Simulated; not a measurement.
# Alloy of CdTe and CdSe (52 of 64 Te sites exchanged), 128 atoms, part 2 of 2

PAW. The steps go on from the part before.

**3. Single point with HSE06**

The input, in.yaml:

```yaml
crystal:
  lattice:
    - [0.000000, 12.314058, 12.314058]
    - [12.314058, 0.000000, 12.314058]
    - [12.314058, 12.314058, 0.000000]
  atoms:
    - { symbol: Cd, position: [0.999879, 0.998856, 0.002678] }
    - { symbol: Cd, position: [0.495071, 0.004814, 0.994041] }
    - { symbol: Cd, position: [0.998420, 0.507911, 0.996323] }
    - { symbol: Cd, position: [0.997444, 0.994958, 0.497298] }
    - { symbol: Cd, position: [0.248239, 0.250330, 0.247872] }
    - { symbol: Cd, position: [0.499920, 0.500806, 0.999450] }
    - { symbol: Cd, position: [0.510544, 0.995964, 0.497341] }
    - { symbol: Cd, position: [0.762517, 0.245019, 0.246212] }
    - { symbol: Cd, position: [0.998648, 0.503597, 0.499292] }
    - { symbol: Cd, position: [0.245112, 0.761608, 0.246476] }
    - { symbol: Cd, position: [0.245216, 0.246566, 0.762861] }
    - { symbol: Cd, position: [0.496288, 0.508546, 0.497845] }
    - { symbol: Cd, position: [0.749080, 0.746673, 0.258340] }
    - { symbol: Cd, position: [0.749997, 0.251284, 0.749558] }
    - { symbol: Cd, position: [0.244684, 0.743970, 0.755857] }
    - { symbol: Cd, position: [0.751555, 0.749383, 0.748761] }
    - { symbol: Cd, position: [0.000205, 0.000026, 0.249055] }
    - { symbol: Cd, position: [0.257315, 0.248142, 0.999133] }
    - { symbol: Cd, position: [0.499173, 0.995446, 0.257991] }
    - { symbol: Cd, position: [0.749541, 0.251363, 0.999166] }
    - { symbol: Cd, position: [0.998704, 0.501810, 0.249151] }
    - { symbol: Cd, position: [0.246975, 0.745395, 0.011463] }
    - { symbol: Cd, position: [0.999166, 0.996641, 0.757872] }
    - { symbol: Cd, position: [0.242230, 0.259617, 0.491605] }
    - { symbol: Cd, position: [0.506125, 0.507368, 0.243541] }
    - { symbol: Cd, position: [0.755785, 0.745039, 0.992865] }
    - { symbol: Cd, position: [0.500061, 0.998433, 0.750734] }
    - { symbol: Cd, position: [0.760263, 0.246181, 0.497384] }
    - { symbol: Cd, position: [0.998462, 0.500430, 0.751434] }
    - { symbol: Cd, position: [0.244267, 0.749292, 0.496315] }
    - { symbol: Cd, position: [0.500214, 0.501722, 0.748909] }
    - { symbol: Cd, position: [0.755197, 0.747941, 0.499615] }
    - { symbol: Cd, position: [0.997163, 0.246745, 0.997065] }
    - { symbol: Cd, position: [0.249696, 0.001374, 0.248888] }
    - { symbol: Cd, position: [0.497491, 0.262237, 0.995815] }
    - { symbol: Cd, position: [0.751733, 0.999578, 0.248795] }
    - { symbol: Cd, position: [0.010448, 0.745467, 0.999893] }
    - { symbol: Cd, position: [0.996134, 0.261209, 0.497211] }
    - { symbol: Cd, position: [0.246455, 0.498184, 0.246647] }
    - { symbol: Cd, position: [0.496277, 0.747147, 0.995042] }
    - { symbol: Cd, position: [0.243089, 0.006080, 0.756770] }
    - { symbol: Cd, position: [0.503703, 0.240104, 0.502762] }
    - { symbol: Cd, position: [0.752233, 0.500208, 0.249760] }
    - { symbol: Cd, position: [0.750269, 0.000113, 0.750315] }
    - { symbol: Cd, position: [0.998058, 0.749843, 0.499264] }
    - { symbol: Cd, position: [0.249340, 0.499113, 0.752025] }
    - { symbol: Cd, position: [0.510423, 0.745114, 0.501463] }
    - { symbol: Cd, position: [0.751314, 0.499036, 0.749545] }
    - { symbol: Cd, position: [0.248312, 0.000692, 0.001258] }
    - { symbol: Cd, position: [0.755225, 0.007053, 0.994243] }
    - { symbol: Cd, position: [0.999779, 0.246162, 0.258612] }
    - { symbol: Cd, position: [0.250246, 0.499501, 0.999357] }
    - { symbol: Cd, position: [0.252025, 0.002744, 0.491256] }
    - { symbol: Cd, position: [0.497482, 0.246509, 0.246166] }
    - { symbol: Cd, position: [0.752096, 0.499251, 0.997782] }
    - { symbol: Cd, position: [0.752995, 0.998739, 0.499019] }
    - { symbol: Cd, position: [0.999340, 0.749397, 0.251604] }
    - { symbol: Cd, position: [0.998184, 0.251512, 0.749527] }
    - { symbol: Cd, position: [0.243692, 0.506458, 0.506446] }
    - { symbol: Cd, position: [0.496774, 0.749717, 0.258492] }
    - { symbol: Cd, position: [0.498251, 0.247972, 0.758511] }
    - { symbol: Cd, position: [0.750478, 0.499352, 0.501113] }
    - { symbol: Cd, position: [0.000303, 0.750093, 0.748590] }
    - { symbol: Cd, position: [0.510160, 0.745666, 0.746239] }
    - { symbol: Se, position: [0.062286, 0.060900, 0.062971] }
    - { symbol: Se, position: [0.064620, 0.560912, 0.062787] }
    - { symbol: Se, position: [0.311135, 0.312735, 0.307059] }
    - { symbol: Se, position: [0.565326, 0.562097, 0.057751] }
    - { symbol: Se, position: [0.567664, 0.055517, 0.564871] }
    - { symbol: Se, position: [0.814880, 0.312666, 0.311826] }
    - { symbol: Se, position: [0.057962, 0.564265, 0.564877] }
    - { symbol: Se, position: [0.310553, 0.815444, 0.311668] }
    - { symbol: Se, position: [0.312625, 0.312590, 0.814514] }
    - { symbol: Se, position: [0.564866, 0.560736, 0.563085] }
    - { symbol: Se, position: [0.813186, 0.812615, 0.313810] }
    - { symbol: Se, position: [0.811835, 0.312623, 0.812468] }
    - { symbol: Se, position: [0.814361, 0.813214, 0.807674] }
    - { symbol: Se, position: [0.062922, 0.060150, 0.311902] }
    - { symbol: Se, position: [0.312491, 0.314396, 0.062136] }
    - { symbol: Se, position: [0.565431, 0.060317, 0.311751] }
    - { symbol: Se, position: [0.812383, 0.312719, 0.060333] }
    - { symbol: Se, position: [0.060167, 0.562855, 0.312537] }
    - { symbol: Se, position: [0.310722, 0.814870, 0.061986] }
    - { symbol: Se, position: [0.057724, 0.064875, 0.816653] }
    - { symbol: Se, position: [0.565364, 0.564373, 0.312250] }
    - { symbol: Se, position: [0.563358, 0.062345, 0.809448] }
    - { symbol: Se, position: [0.811675, 0.314112, 0.563223] }
    - { symbol: Se, position: [0.062511, 0.563856, 0.810380] }
    - { symbol: Se, position: [0.564861, 0.559845, 0.812273] }
    - { symbol: Se, position: [0.812836, 0.812265, 0.562499] }
    - { symbol: Se, position: [0.313282, 0.064521, 0.306959] }
    - { symbol: Se, position: [0.563309, 0.315212, 0.060485] }
    - { symbol: Se, position: [0.814773, 0.059512, 0.312397] }
    - { symbol: Se, position: [0.062180, 0.812415, 0.065753] }
    - { symbol: Se, position: [0.057533, 0.317999, 0.563025] }
    - { symbol: Se, position: [0.313237, 0.061534, 0.816372] }
    - { symbol: Se, position: [0.812678, 0.560550, 0.314762] }
    - { symbol: Se, position: [0.812768, 0.064839, 0.809413] }
    - { symbol: Se, position: [0.059590, 0.809915, 0.562491] }
    - { symbol: Se, position: [0.313443, 0.558409, 0.813901] }
    - { symbol: Se, position: [0.570083, 0.810008, 0.560877] }
    - { symbol: Se, position: [0.812241, 0.562628, 0.811534] }
    - { symbol: Se, position: [0.310008, 0.062802, 0.062615] }
    - { symbol: Se, position: [0.814009, 0.065088, 0.062506] }
    - { symbol: Se, position: [0.062204, 0.315305, 0.311918] }
    - { symbol: Se, position: [0.313185, 0.560071, 0.061596] }
    - { symbol: Se, position: [0.812785, 0.559847, 0.062473] }
    - { symbol: Se, position: [0.812408, 0.060365, 0.562967] }
    - { symbol: Se, position: [0.059530, 0.814067, 0.312845] }
    - { symbol: Se, position: [0.059611, 0.313397, 0.812129] }
    - { symbol: Se, position: [0.310408, 0.564452, 0.565573] }
    - { symbol: Se, position: [0.563388, 0.810086, 0.316615] }
    - { symbol: Se, position: [0.563282, 0.315403, 0.811172] }
    - { symbol: Se, position: [0.812468, 0.561931, 0.562814] }
    - { symbol: Se, position: [0.059958, 0.810492, 0.814619] }
    - { symbol: Se, position: [0.565312, 0.811866, 0.809769] }
    - { symbol: Te, position: [0.560157, 0.066824, 0.062064] }
    - { symbol: Te, position: [0.057691, 0.065187, 0.562122] }
    - { symbol: Te, position: [0.313623, 0.810150, 0.815827] }
    - { symbol: Te, position: [0.308590, 0.311790, 0.567285] }
    - { symbol: Te, position: [0.815394, 0.811196, 0.062561] }
    - { symbol: Te, position: [0.315122, 0.808258, 0.560893] }
    - { symbol: Te, position: [0.061990, 0.312033, 0.062703] }
    - { symbol: Te, position: [0.310285, 0.566275, 0.310625] }
    - { symbol: Te, position: [0.560554, 0.810028, 0.062721] }
    - { symbol: Te, position: [0.564856, 0.312871, 0.563481] }
    - { symbol: Te, position: [0.314686, 0.064635, 0.560906] }
    - { symbol: Te, position: [0.566790, 0.311011, 0.307730] }
kpoints:
  mp_grid: { grid: [1, 1, 1] }
hamiltonian:
  xc: hse06
scf:
  occupations: { method: fermi_dirac, width: 0.01 }
output:
  forces: true
  eigenvalues: true
  populations: true
  eigenstates: { kpoints: [[0, 0, 0]], e_range: [-6.0, 6.0], localisation: true }
```

The run is started by

```console
> dft run in.yaml --threads 8 --pin off --max-ram 118750MiB --runs-dir r --events-out ev --progress --plain --backend cuda --devices 0, --max-vram 170GiB
```

Standard output, cut to the lines that bear on the results:

```text
Pseudopotentials: kind: paw
Functional definition: HSE06
[...]
Crystal: 128 atoms, lattice volume = 3734.510 Å³
Basis set: ecut = 420 eV, 72929 PW (Γ), exchange–correlation on 240×240×240 points (8 copies of the dense FFT grid, shifted against one another)
Bands: 1383, of which v1, the nominal top of the filled ones, is band 1152 counted from 1 (1151 counted from 0)
Symmetry: 1 space group operations
Space group: P1 (ITA 1), of the structure as read, at distance tolerance 1.6e-4 Å
k-points: 1
[...]
SCF iter   1: F=—  HF=-896507.441217 eV  |F-HF|=—  |Δ(HF+E_count)|=         —  Δρ=8.33e-4  dr2=4.50e-2  ethr=1.77e-3  ⟨swp⟩=13.0  Hψ=6099  notcnv=0
[...]
SCF 1 stopped early in 6 iterations: F = -896507.446133 eV  dr2 = 2.42e-5
[...]
Frozen-core exchange: fock
[...]
SCF 2 stopped early in 8 iterations: F = -896886.718369 eV  dr2 = 4.02e-5
[...]
hybrid outer 1: dexx = +6.061e-1 eV, tail = 2.36e-3 eV
[...]
SCF iter   7: F=-896886.723775 eV  HF=-896886.723775 eV  |F-HF|=9.66e-9  |Δ(HF+E_count)|=   1.56e-8  Δρ=3.01e-7  dr2=1.04e-8  ethr=3.35e-11 (applied; sched 3.07e-12)  ⟨swp⟩=4.0  Hψ=2726  notcnv=0  defer=63
[...]
[... from here the SCF cycle lines were not kept, up to the last twenty ...]
hybrid outer 2: dexx = +1.926e-5 eV, tail = 6.53e-7 eV, Δε = 2.82e-3 eV (about 6.96e-5 eV left of the loop's levels), ΔF = 1.43e-3 eV/Å (tail 5.03e-4)
NSCF: frozen V_eff on 1 k-points
hybrid SCF converged: 2 outer / 15 inner (+6 warm-up), last move |dexx| = 1.93e-5 eV, tail = 6.53e-7 eV
Stability not checked: this state was not tested for a lower state beside it, because the functional holds exact exchange (a hybrid, or Hartree-Fock), whose exchange loop this test does not read (fock_operator; see scf.lower_state_search)
Free energy (F): -896886.723780 eV
[...]
E sigma→0 (E₀):  -896886.723780 eV
Fermi energy:    7.755912 eV
[...]
--- Forces (eV/Å), atoms counted from 1 ---
  atom   1  Cd    -0.02245785    -0.01478542    -0.01595125
  atom   2  Cd    -0.01718486    -0.00489226    -0.02191119
[... 2 atoms left out ...]
  atom   5  Cd    -0.02737965    -0.01913356    -0.02701968
[... 41 atoms left out ...]
  atom  47  Cd    -0.01832428    -0.02545101    -0.02788822
[... 24 atoms left out ...]
  atom  72  Se     0.01879253     0.01132678     0.03698319
[... 10 atoms left out ...]
  atom  83  Se     0.02735134     0.00977398     0.03160240
[... 1 atom left out ...]
  atom  85  Se     0.02209674     0.02372472     0.02902488
[... 10 atoms left out ...]
  atom  96  Se     0.01942338     0.02266231     0.02751108
[... 4 atoms left out ...]
[...]
[... 9 atoms left out ...]
[...]
[... 17 atoms left out ...]
[...]
--- Band table (eV) ---
  k-point 0: bands = [... 1140 lower levels ..., "6.5559", "6.5696", "6.5863", "6.6179", "6.6665", "6.6871", "6.7300", "6.7742", "6.7961", "7.0005", "7.0166", "7.0404", "8.4704", "9.9771", "9.9910", "10.0049", "10.0190", "10.0286", "10.0637", "10.1001", "10.1497", "10.1870", "10.2522", [...]
--- Löwdin populations: 128 sites ---
  site symbol       q [e]
     0     Cd     18.7150
     1     Cd     18.7544
[... 126 atoms left out ...]
  spilling = 0.005138 (of n_electrons = 2304.000000)
```

It took 5.5 min on 1 × NVIDIA GB200 with 8 threads of Arm Neoverse-V2, shared host; peak host memory 20 GiB.

At the Γ point alone the filled levels end at 7.040 eV and the empty ones begin at 8.470 eV, a spacing of 1.43 eV.

Frontier states and how far they spread:

| level (eV) | spin | filling | atoms sharing it | main element | its share | largest atom |
| --- | --- | --- | --- | --- | --- | --- |
| -0.35 | both | 2.00 | 39.9 | Se | 0.39 | – |
| -0.31 | both | 2.00 | 43.0 | Te | 0.41 | – |
| -0.27 | both | 2.00 | 33.8 | Te | 0.43 | – |
| -0.24 | both | 2.00 | 29.7 | Te | 0.43 | – |
| -0.04 | both | 2.00 | 71.1 | Se | 0.54 | – |
| -0.02 | both | 2.00 | 67.8 | Se | 0.52 | – |
| 0.00 | both | 2.00 | 40.1 | Se | 0.45 | – |
| 1.43 | both | 0.00 | 114.4 | Cd | 0.65 | – |

The largest force by HSE06 is only 0.04 eV/Å (on Se85), so the positions lie close to this level's own in this cell.

**4. Summary of results**

The summary covers parts 1 to 2. Changes of volume or cell count from the first structure of part 1.

```
             level           time   k points  top filled to lowest empty (eV)
PBEsol, relaxation     12 s (GPU)  (½, ½, ½)                             1.50
             HSE06  5.5 min (GPU)          Γ                             1.43
```

| quantity | value |
| --- | --- |
| relaxation | 5 recorded steps, 2.56 eV gained |
| largest shift | 0.19 Å (Cd22) |
| relaxed cell | a = 17.415 Å, b = 17.415 Å, c = 17.415 Å, α = 60.00°, β = 60.00°, γ = 60.00° |
| mean bonds | Cd–Se 2.642, Cd–Te 2.779 Å |

The relaxation lowers the energy by 2.56 eV; the largest shift is 0.19 Å (Cd22), while the volume changes by -0.0 %. Part of this undoes the random shake of the start. The mean lengths of the listed bonds run from Cd–Se 2.64 Å to Cd–Te 2.78 Å. Rows on different k points differ by sampling as well as by level. Spin–orbit coupling is left out, which matters for the band edges of the heavier elements here. With one k point the spacing samples only the states that fold onto it, so it can exceed the gap over the zone.
